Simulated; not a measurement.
# Au: a trial structure relaxed

Aim: relax a trial structure of Au and see where it ends.

Computed with an electronic-structure code (DFT PBE, scalar-relativistic, plane waves, PAW, unless a step's input says otherwise).

1 further run of the same task is left out (it didn't finish).

## Step 1: The structure to begin with

Symmetry: Pmmm, No. 47, orthorhombic system. Conventional cell: a = 2.336 Å, b = 4.265 Å, c = 14.000 Å, α = 90.00°, β = 90.00°, γ = 90.00°. Around Au (site symmetry mmm) lie 2 Au at 2.34 Å.

Structure file:

```
Au
1.0
     2.33555    0.00000    0.00000
     0.00000    4.26527    0.00000
     0.00000    0.00000   14.00000
Au
1
Cartesian
  0.0000 2.1326 7.0000
```

A structure generator made this guess: random sheet by layer group and Wyckoff sites. The dimensions are guesses.

It is a sheet, periodic along a and b, with vacuum along c; volumes and pressures of the box carry no meaning, and space groups named for it are those of the box.

## Step 2: The guess as it stands, on a coarse mesh

Contents of input.yaml:

```yaml
crystal:
  lattice:
    - [2.33555, 0.0, 0.0]
    - [0.0, 4.265268, 0.0]
    - [0.0, 0.0, 14.0]
  atoms:
    - { symbol: Au, position: [0.0, 0.5, 0.5] }
  periodic: [true, true, false]
basis:
  ecutwfc: 420
kpoints:
  mp_grid: { grid: [8, 4, 1] }
hamiltonian:
  xc: pbe
scf:
  occupations: { method: gaussian, width: 0.1 }
  lower_state_search: "off"
output:
  forces: true
  stress: true
  eigenvalues: true
```

Launch:

```bash
$ dft run input.yaml --threads 1 --pin off --max-ram 2048MiB --backend cpu --events-out ev --progress --plain --runs-dir out
```

Log, shortened:

```text
Warning: crystal.periodic: the lattice vector that does not repeat stood 0.000° off the slab's normal, 14.000 Å along it as the deck builds it. The run solves the slab on a vector along the normal, 23.800 Å long, with every atom where it was (on the deck's vector they left 14.00 Å outside [...]
Warning: RAYON_NUM_THREADS=1 ignored (pool sized by the plan → 1); use --threads N
[...]
Pseudopotentials: kind: paw
Pseudopotential: Au, paw, valence charge 19, recommended cutoff 420 eV (normal), Au.paw
Functional definition: PBE
[...]
Crystal: 1 atoms, lattice volume = 237.090 Å³
Basis set: ecut = 420 eV, 4587 PW (Γ), exchange–correlation on 32×60×320 points (8 copies of the dense FFT grid, shifted against one another)
Bands: 14, of which v1, the nominal top of the filled ones, is band 10 counted from 1 (9 counted from 0)
Symmetry: 8 space group operations
[...]
SCF iter   7: F=-13147.586266 eV  HF=-13147.586266 eV  |F-HF|=5.67e-8  |Δ(HF+E_count)|=   5.65e-7  Δρ=1.45e-6  dr2=2.23e-9  ethr=5.26e-10  ⟨swp⟩=13.9  Hψ=1301  notcnv=0
[...]
SCF converged after 7 iterations
Free energy (F): -13147.586266 eV
[...]
E sigma→0 (E₀):  -13147.579017 eV
Entropy (-TS):   -0.014498 eV (-14.498 meV/atom)
Fermi energy:    -6.243993 eV
[...]
--- Forces (eV/Å), atoms counted from 1 ---
  atom   1  Au    -0.00000000     0.00000000     0.00000000
[...]
--- 2D stress c σ (N/m, compression-positive) ---
       11.867454       0.000000       0.000000
        0.000000      -0.131574       0.000000
        0.000000       0.000000       0.000000
  P = ½ c Tr σ = 5.8679 N/m
--- Band table (eV; the first three rows and the last of 15) ---
  k-point 0: bands = ["-110.1738", "-61.4833", "-61.4356", "-61.4333", "-13.4863", "-8.8757", "-8.5164", "-8.4503", "-6.2451", "-6.2391", "-3.1142", "-0.1834 (-0.2019°)", "0.2213", "0.2372"]
[...]
  ° read free of the cell's end (the report's vacuum.weakly_bound_levels)
```

It took 2.7 s on 1 thread of Arm Neoverse V2, shared host; peak memory 0.37 GiB.

Read-out: largest force 0.00 eV/Å, gap on this mesh none (metal). A guess like this is first relaxed loosely on the coarse mesh.

(Continued in part 2 of 3.)
